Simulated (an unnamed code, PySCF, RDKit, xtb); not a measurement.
# HfBrF3: which of the isomers drawn lies lowest?, part 2 of 2

Which of a sample of isomers of HfBrF3 is the most stable in the gas at 298.15 K, and what are its properties? The sample is small against all isomers, and the most stable one of this formula need not be in it. One structure proposed beforehand is put among the starts (marked given), to see whether the search confirms or beats it.

xtb, the unnamed code and PySCF; isolated molecules.

### Step 14. Electronic excitations (TD-PBE0/def2-SVPD)

An in-house driver calls PySCF's response routines at TD-PBE0/def2-SVPD; it has no typed input.

What it wrote:

```text
coarse grid: 32072 points
cycle   1  E = -2920.7608728146  dE = -1.377e+01  |g| = 8.737e-01  |ddm| = 7.716e+00
cycle   2  E = -2920.6259919063  dE =  1.349e-01  |g| = 1.281e+00  |ddm| = 1.763e+00
cycle   3  E = -2920.9110957665  dE = -2.851e-01  |g| = 2.060e-01  |ddm| = 9.124e-01
cycle   4  E = -2920.9205985828  dE = -9.503e-03  |g| = 7.034e-02  |ddm| = 3.037e-01
cycle   5  E = -2920.9218146819  dE = -1.216e-03  |g| = 1.852e-02  |ddm| = 9.558e-02
cycle   6  E = -2920.9218630452  dE = -4.836e-05  |g| = 2.079e-03  |ddm| = 1.879e-02
cycle   7  E = -2920.9218642150  dE = -1.170e-06  |g| = 4.493e-04  |ddm| = 3.047e-03
final grid: 63264 points
cycle   8  E = -2920.9216670177  dE = -3.037e-07  |g| = 5.274e-04  |ddm| = 2.030e-03
cycle   9  E = -2920.9216669738  dE =  4.389e-08  |g| = 7.471e-04  |ddm| = 9.792e-04
cycle  10  E = -2920.9216670723  dE = -9.852e-08  |g| = 1.168e-04  |ddm| = 5.422e-04
cycle  11  E = -2920.9216670750  dE = -2.660e-09  |g| = 2.385e-05  |ddm| = 1.259e-04
cycle  12  E = -2920.9216670751  dE = -1.496e-10  |g| = 7.665e-06  |ddm| = 3.725e-05
converged SCF energy = -2920.9216670751

Static polarisability (au): isotropic 56.938, principal 50.817 50.820 69.177

Singlet excitations
state   eV       nm        f      main configurations
  1   6.2805    197.4   0.00000   H->L 0.33, H-1->L+1 0.33, H->L+1 0.17
  2   6.3520    195.2   0.00086   H-1->L+1 0.49, H->L 0.49
  3   6.3524    195.2   0.00085   H-1->L 0.49, H->L+1 0.49
  4   6.9432    178.6   0.08615   H->L+1 0.27, H-1->L 0.27, H-1->L+1 0.14
  5   7.0928    174.8   0.00106   H->L+2 0.74, H->L+3 0.20
  6   7.0928    174.8   0.00106   H-1->L+2 0.74, H-1->L+3 0.20
  7   7.2925    170.0   0.05211   H-1->L+3 0.74, H-1->L+2 0.22
  8   7.2926    170.0   0.05201   H->L+3 0.74, H->L+2 0.22

Triplet excitations (Tamm-Dancoff, eV): 5.8834 6.0601 6.0607
```

The roots found:

```
excited state  energy (eV)  strength
            1        6.280    0.0000
            2        6.352    0.0009
            3        6.352    0.0008
            4        6.943    0.0862
            5        7.093    0.0011
            6        7.093    0.0011
            7        7.293    0.0521
            8        7.293    0.0520
```

### Step 15. The cation at the same geometry (PBE0/def2-TZVPD)

input.yaml

```yaml
crystal:
  periodic: [false, false, false]
  atoms:
    - {symbol: Br, position_ang: [0.045317, 2.301905, -0.583589]}
    - {symbol: F, position_ang: [-0.844883, -0.361374, 1.695168]}
    - {symbol: F, position_ang: [1.779797, -0.790270, 0.128435]}
    - {symbol: F, position_ang: [-0.938759, -1.103381, -1.299515]}
    - {symbol: Hf, position_ang: [0.008328, -0.120479, 0.018001]}
basis:
  gaussian:
    orbitals: def2-TZVPD
total_charge: 1
magnetization:
  spin_polarized: true
  initial_magnetization: 1
hamiltonian:
  xc: pbe0
```

Run with:

```bash
$ dft run input.yaml --threads 2 --pin off --max-ram 5220MiB --events-out events.jsonl --progress --plain --runs-dir runs
```

What it wrote:

```text
Warning: RAYON_NUM_THREADS=2 ignored (pool sized by the plan → 2); use --threads N
Functional definition: PBE0
  name "PBE0"
  parameter a = 0.25
  parameter kappa = 0.804
  parameter beta = 0.06672455060314922
  exchange = (1 - a)*pbe_x(kappa = kappa, mu = beta*pi^2/3) + a*exact_x
  correlation = pbe_c(beta = beta)
1502 factors; their error is unknown
mean field evaluation 1: about -79471.6274 eV, gradient 7.5e1 eV
mean field evaluation 2: about -79305.3460 eV, gradient 2.3e2 eV
mean field evaluation 4: about -79488.2879 eV, gradient 6.8e0 eV
mean field evaluation 8: about -79488.4852 eV, gradient 8.6e-2 eV
mean field evaluation 16: about -79488.8369 eV, gradient 3.7e-4 eV
mean field evaluation 32: about -79488.8371 eV, gradient 4.5e-3 eV
mean field evaluation 64: about -79488.8369 eV, gradient 1.4e-6 eV
mean field -79488.83691797 eV, -2921.1608772665 hartree, gradient 3.1e-6 eV, S^2 0.753497; 4 other end points of the search recorded, 0 dependent functions left out
reference -79488.83696321 eV, -2921.1608789290 hartree; 37, 36 occupied and 183, 184 virtual orbitals, 1502 factors
Total energy: -79488.83696321 eV, -2921.1608789290 hartree
```

Run time: 4 min. Hardware: 2 threads of AMD EPYC 7R43 (Zen 3), shared host; peak memory 1.4 GiB.

Difference from the parent: 11.74 eV.

### Step 16. The anion at the same geometry (PBE0/def2-TZVPD)

input.yaml: that of step 15 with these lines changed.

```diff
@@ -11,3 +11,3 @@
     orbitals: def2-TZVPD
-total_charge: 1
+total_charge: -1
 magnetization:
@@ -16,2 +16,4 @@
 hamiltonian:
-  xc: pbe0
+  xc: {name: PBE0}
+scf:
+  lower_state_search: "off"
```

Run with:

```bash
$ dft run input.yaml --threads 2 --pin off --max-ram 5220MiB --events-out events.jsonl --progress --plain --runs-dir runs
```

What it wrote, shortened:

```text
Warning: RAYON_NUM_THREADS=2 ignored (pool sized by the plan → 2); use --threads N
Functional definition: PBE0
  name "PBE0"
[...]
1502 factors; their error is unknown
[...]
mean field -79500.29370688 eV, -2921.5819064935 hartree, gradient 2.9e-6 eV, S^2 0.750647; 0 other end points of the search recorded, 0 dependent functions left out
reference -79500.29373823 eV, -2921.5819076455 hartree; 38, 37 occupied and 182, 183 virtual orbitals, 1502 factors
Total energy: -79500.29373823 eV, -2921.5819076455 hartree
Checks for a lower state left out: stability, starts, cluster_reference, orbital_swaps, neighbouring_geometries, increment
```

Wall time 12 s (2 threads of AMD EPYC 7R43 (Zen 3), shared host); peak memory 0.81 GiB.

Parent less the species with the added electron: -0.28 eV. The extra electron isn't bound at this geometry, so the number measures the basis, not the molecule.

### Step 17. The triplet at the same geometry (PBE0/def2-TZVPD)

input.yaml: that of step 16 with these lines changed.

```diff
@@ -11,9 +11,6 @@
     orbitals: def2-TZVPD
-total_charge: -1
 magnetization:
   spin_polarized: true
-  initial_magnetization: 1
+  initial_magnetization: 2
 hamiltonian:
-  xc: {name: PBE0}
-scf:
-  lower_state_search: "off"
+  xc: pbe0
```

Run with:

```bash
$ dft run input.yaml --threads 2 --pin off --max-ram 5220MiB --events-out events.jsonl --progress --plain --runs-dir runs
```

What it wrote:

```text
Warning: RAYON_NUM_THREADS=2 ignored (pool sized by the plan → 2); use --threads N
Functional definition: PBE0
  name "PBE0"
  parameter a = 0.25
  parameter kappa = 0.804
  parameter beta = 0.06672455060314922
  exchange = (1 - a)*pbe_x(kappa = kappa, mu = beta*pi^2/3) + a*exact_x
  correlation = pbe_c(beta = beta)
1502 factors; their error is unknown
mean field evaluation 1: about -79486.0473 eV, gradient 4.8e1 eV
mean field evaluation 2: about -79445.9165 eV, gradient 1.2e2 eV
mean field evaluation 4: about -79493.3276 eV, gradient 6.9e0 eV
mean field evaluation 8: about -79493.4927 eV, gradient 2.2e-1 eV
mean field evaluation 16: about -79493.7337 eV, gradient 6.3e-2 eV
mean field evaluation 32: about -79494.0861 eV, gradient 9.8e-3 eV
mean field evaluation 64: about -79494.0861 eV, gradient 2.9e-2 eV
```

It took 5 min on 2 threads of AMD EPYC 7R43 (Zen 3), shared host.

The run was cut off at its time limit.

### Step 18. What came out

What follows sums up all 2 parts.

| quantity | value |
| --- | --- |
| lowest structure found | [F][Hf]([F])([F])[Br], singlet, C3v |
| funnel | 8 starts, 2 minima at GFN2-xTB, 2 screening runs, 1 relaxed, 1 ranked |
| harmonic wavenumbers, lowest and highest (PBE0-D4/def2-SVP) | 107 and 687 cm⁻¹ |
| rotational constants, same geometry | 0.09313, 0.03187 cm⁻¹ |
| dipole moment (PBE0/def2-TZVPD) | 0.11 D |
| HOMO energy (PBE0/def2-TZVPD) | -9.32 eV |
| LUMO energy (PBE0/def2-TZVPD) | -1.36 eV |
| HOMO–LUMO gap (PBE0/def2-TZVPD) | 7.96 eV |
| lowest excitation (TD-PBE0/def2-SVPD) | 6.28 eV (f = 0.000) |
| lowest triplet excitation, same level, Tamm-Dancoff | 5.88 eV |
| vertical ionisation energy | 11.74 eV |
| vertical electron affinity | -0.28 eV (unbound: the value depends on the basis) |

`[F][Hf]([F])([F])[Br]` comes out lowest. Only this structure reached the final ranking, so no rival was compared at the last level. Spin-orbit coupling, which matters for elements this heavy, is left out. The structure proposed beforehand is the winner. Lowest found is not proven lowest: the search is finite, and each finalist counts with one conformer. Only 1 drawn pattern was tried, so whole families of isomers are missing, and the result ranks this sample alone.
